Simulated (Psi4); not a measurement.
# TPSS/cc-pVDZ run of CHFGaN (SMILES N#[C][GaH][F])

Aim: the energy change on altering one bond length of CHFGaN at TPSS/cc-pVDZ, from 2 runs. 

The results are computed with Psi4 1.11.

2 further runs of the same task are left out: 2 set aside as unsound or not needed.

## Step 1: The system as given

CHFGaN: 5 atoms, total charge 0, spin state singlet. SMILES: `N#[C][GaH][F]`. Geometry: relaxed at PBE0-D4/def2-TZVP.

Bond lengths: N1–C2 1.152 Å, C2–Ga3 1.931 Å, Ga3–F4 1.741 Å, Ga3–H5 1.539 Å. Angles: N1–C2–Ga3 177.5°, C2–Ga3–F4 112.3°, C2–Ga3–H5 127.5°, F4–Ga3–H5 120.2°.

## Step 2: Energy and gradient at TPSS/cc-pVDZ

Input file job.in:

```
memory 2200 MB

molecule {
  0 1
  N      1.214000    -1.657200     1.266000
  C      0.641000    -0.864700     0.656300
  Ga    -0.259700     0.519000    -0.345500
  F     -1.724700    -0.053500    -1.092600
  H      0.179200     1.982700    -0.525600
  symmetry c1
  no_reorient
  no_com
}

set {
  basis cc-pVDZ
  puream true
  e_convergence 1e-09
  d_convergence 1e-08
  scf_type pk
  dft_radial_points 99
  dft_spherical_points 590
}

e_tot, wfn = gradient('tpss', return_wfn=True)
oeprop(wfn, 'MULLIKEN_CHARGES', 'LOWDIN_CHARGES', 'MAYER_INDICES')
```

Run with:

```bash
$ psi4 -n 1 job.in job.out
```

job.out:

```text
Psi4 1.11 release

gradient() will perform analytic gradient computation.

   => Loading Basis Set <=

    Name: CC-PVDZ
    Role: ORBITAL
    Keyword: BASIS

         ---------------------------------------------------------
                                   SCF
                              RKS Reference
                        1 Threads,   2098 MiB Core
         ---------------------------------------------------------

  ==> Geometry <==

    Molecular point group: c1
    Full point group: C1

    Geometry (in Angstrom), charge = 0, multiplicity = 1:

       Center              X                  Y                   Z               Mass
    ------------   -----------------  -----------------  -----------------  -----------------
         N            1.214000000000    -1.657200000000     1.266000000000    14.003074004430
         C            0.641000000000    -0.864700000000     0.656300000000    12.000000000000
         GA          -0.259700000000     0.519000000000    -0.345500000000    68.925573500000
         F           -1.724700000000    -0.053500000000    -1.092600000000    18.998403162730
         H            0.179200000000     1.982700000000    -0.525600000000     1.007825032230

  Running in c1 symmetry.

  Rotational constants: A =      0.46603  B =      0.09395  C =      0.07821 [cm^-1]
  Rotational constants: A =  13971.36563  B =   2816.66657  C =   2344.65136 [MHz]
  Nuclear repulsion =  224.030503645129642

  Charge       = 0
  Multiplicity = 1
  Electrons    = 54
  Nalpha       = 27
  Nbeta        = 27

  ==> Algorithm <==

  SCF Algorithm Type is PK.
  DIIS enabled.
  MOM disabled.
  Fractional occupation disabled.
  Guess Type is SAD.
  Energy threshold   = 1.00e-09
  Density threshold  = 1.00e-08
  Integral threshold = 1.00e-12

  ==> Primary Basis <==

  Basis Set: CC-PVDZ
    Blend: CC-PVDZ
    Number of shells: 32
    Number of basis functions: 74
    Number of Cartesian functions: 79
    Spherical Harmonics?: true
    Max angular momentum: 2

  ==> DFT Potential <==

   => LibXC <=

    Version 7.1.2

   => Composite Functional: TPSS <=

    TPSS Meta-GGA XC Functional

    Deriv               =              1
    GGA                 =           TRUE
    Meta                =           TRUE

    Exchange Hybrid     =          FALSE
    MP2 Hybrid          =          FALSE

   => Exchange Functionals <=

    1.0000   XC_MGGA_X_TPSS

   => Correlation Functionals <=

    1.0000   XC_MGGA_C_TPSS

   => LibXC Density Thresholds  <==

    XC_MGGA_C_TPSS:  1.00E-15
    XC_MGGA_X_TPSS:  1.00E-15

   => Molecular Quadrature <=

    Radial Scheme          =       TREUTLER
    Pruning Scheme         =           NONE
    Nuclear Scheme         =       TREUTLER

    Blocking Scheme        =         OCTREE
    BS radius alpha        =              1
    Pruning alpha          =              1
    Radial Points          =             99
    Spherical Points       =            590
    Total Points           =         280176
    Total Blocks           =           2084
    Max Points             =            256
    Max Functions          =             74
    Weights Tolerance      =       1.00E-15

  ==> Integral Setup <==

  Using in-core PK algorithm.
   Calculation information:
      Number of atoms:                   5
      Number of AO shells:              32
      Number of primitives:            161
      Number of atomic orbitals:        79
      Number of basis functions:        74

      Integral cutoff                 1.00e-12
      Number of threads:                 1

  Performing in-core PK
  Using 7703400 doubles for integral storage.
  We computed 129136 shell quartets total.
  Whereas there are 139656 unique shell quartets.

  ==> DiskJK: Disk-Based J/K Matrices <==

    J tasked:                  Yes
    K tasked:                   No
    wK tasked:                  No
    Memory [MiB]:              329
    Schwarz Cutoff:          1E-12

  Cached 100.0% of DFT collocation blocks in 1.215 [GiB].

  Minimum eigenvalue in the overlap matrix is 5.9434035793E-03.
  Reciprocal condition number of the overlap matrix is 1.6391234425E-03.
    Using symmetric orthogonalization.

  ==> Pre-Iterations <==

  SCF Guess: Superposition of Atomic Densities via on-the-fly atomic UHF (no occupation information).

   -------------------------
    Irrep   Nso     Nmo
   -------------------------
     A         74      74
   -------------------------
    Total      74      74
   -------------------------

  ==> Iterations <==

                        Total Energy        Delta E     RMS |[F,P]|

   @RKS iter SAD: -2114.31815222948217   -2.11432e+03   0.00000e+00
   @RKS iter   1: -2117.46621055888909   -3.14806e+00   1.50801e-02 ADIIS/DIIS
   @RKS iter   2: -2116.90746391371431    5.58747e-01   2.60942e-02 ADIIS/DIIS
   @RKS iter   3: -2118.12158553107565   -1.21412e+00   4.03498e-03 ADIIS/DIIS
   @RKS iter   4: -2118.05823565305809    6.33499e-02   6.49566e-03 ADIIS/DIIS
   @RKS iter   5: -2118.16554163098954   -1.07306e-01   8.82229e-04 ADIIS/DIIS
   @RKS iter   6: -2118.16694385234041   -1.40222e-03   4.12692e-04 ADIIS/DIIS
   @RKS iter   7: -2118.16729645857367   -3.52606e-04   9.04112e-05 DIIS
   @RKS iter   8: -2118.16732409562292   -2.76370e-05   9.11650e-06 DIIS
   @RKS iter   9: -2118.16732438704867   -2.91426e-07   1.49418e-06 DIIS
   @RKS iter  10: -2118.16732439529142   -8.24275e-09   2.43476e-07 DIIS
   @RKS iter  11: -2118.16732439547195   -1.80535e-10   4.12926e-08 DIIS
   @RKS iter  12: -2118.16732439548014   -8.18545e-12   7.95822e-09 DIIS
  Energy and wave function converged.

  ==> Post-Iterations <==

   Electrons on quadrature grid:
      Ntotal   =   53.9999982573 ; deviation = -1.743e-06

    Orbital Energies [Eh]
    ---------------------

    Doubly Occupied:

       1A   -371.673070     2A    -45.557401     3A    -40.329471
       4A    -40.324959     5A    -40.324471     6A    -24.409250
       7A    -14.131257     8A    -10.030265     9A     -5.407851
      10A     -3.713550    11A     -3.703682    12A     -3.701240
      13A     -1.080274    14A     -0.853253    15A     -0.812533
      16A     -0.809931    17A     -0.807489    18A     -0.804935
      19A     -0.799475    20A     -0.504186    21A     -0.405337
      22A     -0.368184    23A     -0.350495    24A     -0.336810
      25A     -0.322812    26A     -0.317544    27A     -0.309578

    Virtual:

      28A     -0.112457    29A     -0.051682    30A     -0.033336
      31A      0.019772    32A      0.050636    33A      0.107710
      34A      0.116674    35A      0.184569    36A      0.187469
      37A      0.249333    38A      0.294871    39A      0.360363
      40A      0.385029    41A      0.415136    42A      0.439911
      43A      0.510658    44A      0.536256    45A      0.540336
      46A      0.669130    47A      0.745540    48A      0.776670
      49A      0.813137    50A      0.851043    51A      1.026618
      52A      1.070482    53A      1.083936    54A      1.184117
      55A      1.225303    56A      1.267612    57A      1.289514
      58A      1.415683    59A      1.440990    60A      1.480026
      61A      1.562831    62A      1.780964    63A      1.843983
      64A      1.849424    65A      2.178916    66A      2.322739
      67A      2.361901    68A      2.389981    69A      2.799003
      70A      3.536527    71A      3.540331    72A      3.545835
      73A      3.588560    74A      3.637105

    Final Occupation by Irrep:
              A
    DOCC [    27 ]
    NA   [    27 ]
    NB   [    27 ]

  @RKS Final Energy: -2118.16732439548014

   => Energetics <=

    Nuclear Repulsion Energy =            224.0305036451296417
    One-Electron Energy =               -3393.3443034209240068
    Two-Electron Energy =                1149.3141648797582093
    DFT Exchange-Correlation Energy =     -98.1676894994440516
    Empirical Dispersion Energy =           0.0000000000000000
    VV10 Nonlocal Energy =                  0.0000000000000000
    Total Energy =                      -2118.1673243954801364

Computation Completed

Properties will be evaluated at   0.000000,   0.000000,   0.000000 [a0]

Properties computed using the SCF density matrix

 Multipole Moments:

 ------------------------------------------------------------------------------------
     Multipole            Electronic (a.u.)      Nuclear  (a.u.)        Total (a.u.)
 ------------------------------------------------------------------------------------

 L = 1.  Multiply by 2.5417464519 to convert [e a0] to [Debye]
 Dipole X            :         20.9141391          -20.8810957            0.0330433
 Dipole Y            :         -0.4038507            1.5148045            1.1109538
 Dipole Z            :         15.3012424          -15.6274681           -0.3262258
 Magnitude           :                                                    1.1583322

 ------------------------------------------------------------------------------------

	total time  =         27 seconds =       0.45 minutes

         ------------------------------------------------------------
                                   SCF GRAD
         ------------------------------------------------------------

  ==> Geometry <==

    Molecular point group: c1
    Full point group: C1

    Geometry (in Angstrom), charge = 0, multiplicity = 1:

       Center              X                  Y                   Z               Mass
    ------------   -----------------  -----------------  -----------------  -----------------
         N            1.214000000000    -1.657200000000     1.266000000000    14.003074004430
         C            0.641000000000    -0.864700000000     0.656300000000    12.000000000000
         GA          -0.259700000000     0.519000000000    -0.345500000000    68.925573500000
         F           -1.724700000000    -0.053500000000    -1.092600000000    18.998403162730
         H            0.179200000000     1.982700000000    -0.525600000000     1.007825032230

  Nuclear repulsion =  224.030503645129642

  ==> Basis Set <==

  Basis Set: CC-PVDZ
    Blend: CC-PVDZ
    Number of shells: 32
    Number of basis functions: 74
    Number of Cartesian functions: 79
    Spherical Harmonics?: true
    Max angular momentum: 2

  ==> DirectJKGrad: Integral-Direct SCF Gradients <==

    Gradient:                    1
    J tasked:                  Yes
    K tasked:                   No
    wK tasked:                  No
    Integrals threads:           1
    Schwarz Cutoff:          1E-12

  ==> DFT Potential <==

   => LibXC <=

    Version 7.1.2

   => Composite Functional: TPSS <=

    TPSS Meta-GGA XC Functional

    Deriv               =              1
    GGA                 =           TRUE
    Meta                =           TRUE

    Exchange Hybrid     =          FALSE
    MP2 Hybrid          =          FALSE

   => Exchange Functionals <=

    1.0000   XC_MGGA_X_TPSS

   => Correlation Functionals <=

    1.0000   XC_MGGA_C_TPSS

   => LibXC Density Thresholds  <==

    XC_MGGA_C_TPSS:  1.00E-15
    XC_MGGA_X_TPSS:  1.00E-15

   => Molecular Quadrature <=

    Radial Scheme          =       TREUTLER
    Pruning Scheme         =           NONE
    Nuclear Scheme         =       TREUTLER

    Blocking Scheme        =         OCTREE
    BS radius alpha        =              1
    Pruning alpha          =              1
    Radial Points          =             99
    Spherical Points       =            590
    Total Points           =         280176
    Total Blocks           =           2084
    Max Points             =            256
    Max Functions          =             74
    Weights Tolerance      =       1.00E-15

  -Total Gradient:
     Atom            X                  Y                   Z
    ------   -----------------  -----------------  -----------------
       1       -0.026068600785     0.036471577778    -0.027870715661
       2        0.023557449832    -0.033472926677     0.025347087952
       3       -0.010872112597    -0.005774612416    -0.005067526812
       4        0.014045005392     0.005077688601     0.007290415617
       5       -0.000746623684    -0.002417567797     0.000283225286

	total time  =         25 seconds =       0.42 minutes

Properties will be evaluated at   0.000000,   0.000000,   0.000000 [a0]
OEProp: No title given, name of density matrix used for the following properties is 'SCF density'
  Mulliken Charges: (a.u.)
   Center  Symbol    Alpha    Beta     Spin     Total
       1     N     3.54268  3.54268  0.00000 -0.08537
       2     C     3.05504  3.05504  0.00000 -0.11009
       3    GA    15.21060 15.21060  0.00000  0.57880
       4     F     4.66371  4.66371  0.00000 -0.32741
       5     H     0.52797  0.52797  0.00000 -0.05593

   Total alpha = 27.00000, Total beta = 27.00000, Total charge = -0.00000

  Lowdin Charges: (a.u.)
   Center  Symbol    Alpha    Beta     Spin     Total
       1     N     3.48041  3.48041  0.00000  0.03919
       2     C     3.08298  3.08298  0.00000 -0.16596
       3    GA    15.34157 15.34157  0.00000  0.31686
       4     F     4.56456  4.56456  0.00000 -0.12912
       5     H     0.53049  0.53049  0.00000 -0.06097

  Total alpha = 27.00000, Total beta = 27.00000, Total charge =  0.00000

  Mayer Bond Indices:

  Irrep: 1 Size: 5 x 5

                 1                   2                   3                   4                   5

    1     0.00000000000000     2.98718078887405     0.11040182072889     0.01108439838865     0.00679959373033
    2     2.98718078887405     0.00000000000000     0.92203092582668     0.02258261325588     0.03208692788773
    3     0.11040182072889     0.92203092582668     0.00000000000000     1.10018002180269     0.92602987466311
    4     0.01108439838865     0.02258261325588     1.10018002180269     0.00000000000000     0.02138643415494
    5     0.00679959373033     0.03208692788773     0.92602987466311     0.02138643415494     0.00000000000000

  Atomic Valences:

 #  #
 Irrep: 1
      1:    3.115466601721927
      2:    3.963881255844333
      3:    3.058642643021366
      4:    1.155233467602163
      5:    0.986302830436113

    Psi4 run time: 0:00:51.73
```

Wall time 53 s (1 thread of AMD EPYC 7B13 (Zen 3), shared host); peak memory 1.7 GiB.

(Part 1 of 2 ends here.)
